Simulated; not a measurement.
**FeBr3 (ReO3 type): response to moved atoms and strain**

How does FeBr3 (ReO3 type) push back when it is distorted? Each run changes the relaxed cell in one way. This structure was made by substitution into a known type, so it needn't be the compound's stable form.

Computed with an electronic-structure code (DFT PBEsol, scalar-relativistic, plane waves, PAW, unless a step's input says otherwise).

## 1. The system as given

Symmetry: Pm-3m, No. 221, cubic system. Conventional cell: a = 4.935 Å, b = 4.935 Å, c = 4.935 Å, α = 90.00°, β = 90.00°, γ = 90.00°. Fe (site symmetry m-3m) is surrounded by 6 Br at 2.47 Å. Around Br (site symmetry 4/mmm) lie 2 Fe at 2.47 Å.

Coordinates:

```xyz
4
Lattice="4.9348 0.0000 0.0000 0.0000 4.9348 0.0000 0.0000 0.0000 4.9348" Properties=species:S:1:pos:R:3 pbc="T T T"
Fe    0.0000    0.0000    0.0000
Br    2.4674    0.0000    0.0000
Br    0.0000    0.0000    2.4674
Br    0.0000    2.4674    0.0000
```

This cell comes from an earlier session at PBEsol: 30.043 Å³/atom at -0.03 GPa, on a 6×6×6 mesh.

The changes: atom 3 (Br) moved 0.2 Å along z; strain e5 = +0.02, atoms carried along.

## 2. Atom 3 (Br) moved 0.2 Å along z

Input file input.yaml:

```yaml
crystal:
  lattice:
    - [4.9347709112, 0.0, 0.0]
    - [0.0, 4.9347709112, 0.0]
    - [0.0, 0.0, 4.9347709112]
  atoms:
    - { symbol: Fe, position: [0.0, 0.0, 0.0], spin: 3.39 }
    - { symbol: Br, position: [0.5, 0.0, 0.0] }
    - { symbol: Br, position: [0.0, 0.0, 0.5405287304] }
    - { symbol: Br, position: [0.0, 0.5, 0.0] }
basis:
  ecutwfc: 420
  ecutrho_ratio: 4
kpoints:
  mp_grid: { grid: [6, 6, 6] }
hamiltonian:
  xc: pbesol
scf:
  occupations: { method: gaussian, width: 0.05 }
  lower_state_search: "off"
output:
  forces: true
  stress: true
  eigenvalues: true
  populations: true
magnetization:
  spin_polarized: true
checkpoint:
  read: start.run
  write: ck
  compress: false
  write_wavefunctions: false
  write_every: 100000
```

start.run holds the converged state of the cell before the atoms were moved.

The runs that follow: Strain e5 = +0.02, atoms carried along.

Before running it: what results should come out? Wanted: for each run, change; change of free energy; largest force; largest change of stress.

The runs gave:

| change | change of free energy (meV/atom) | largest force (eV/Å) | largest change of stress (GPa) |
| --- | --- | --- | --- |
| atom 3 (Br) moved 0.2 Å along z | 32.48 | 1.474 | 2.47 |
| strain e5 = +0.02, atoms carried along | 0.57 | 0.000 | 0.30 |

Moving atom 3 by 0.20 Å meets a restoring force of 1.474 eV/Å along the move, a force constant of about 7.4 eV/Å². The strain e5 = +0.02 changes that stress component by -0.30 GPa (compression positive), a ratio of 15 GPa; that is a secant over a finite strain with the atoms carried along, not the elastic constant. Not one of these changes lowers the energy.

Time and hardware: 3 timed runs behind this (inputs of 4 atoms) needed 14 to 15 s of wall time each, on 4 threads (processor not recorded). The program was a development build.
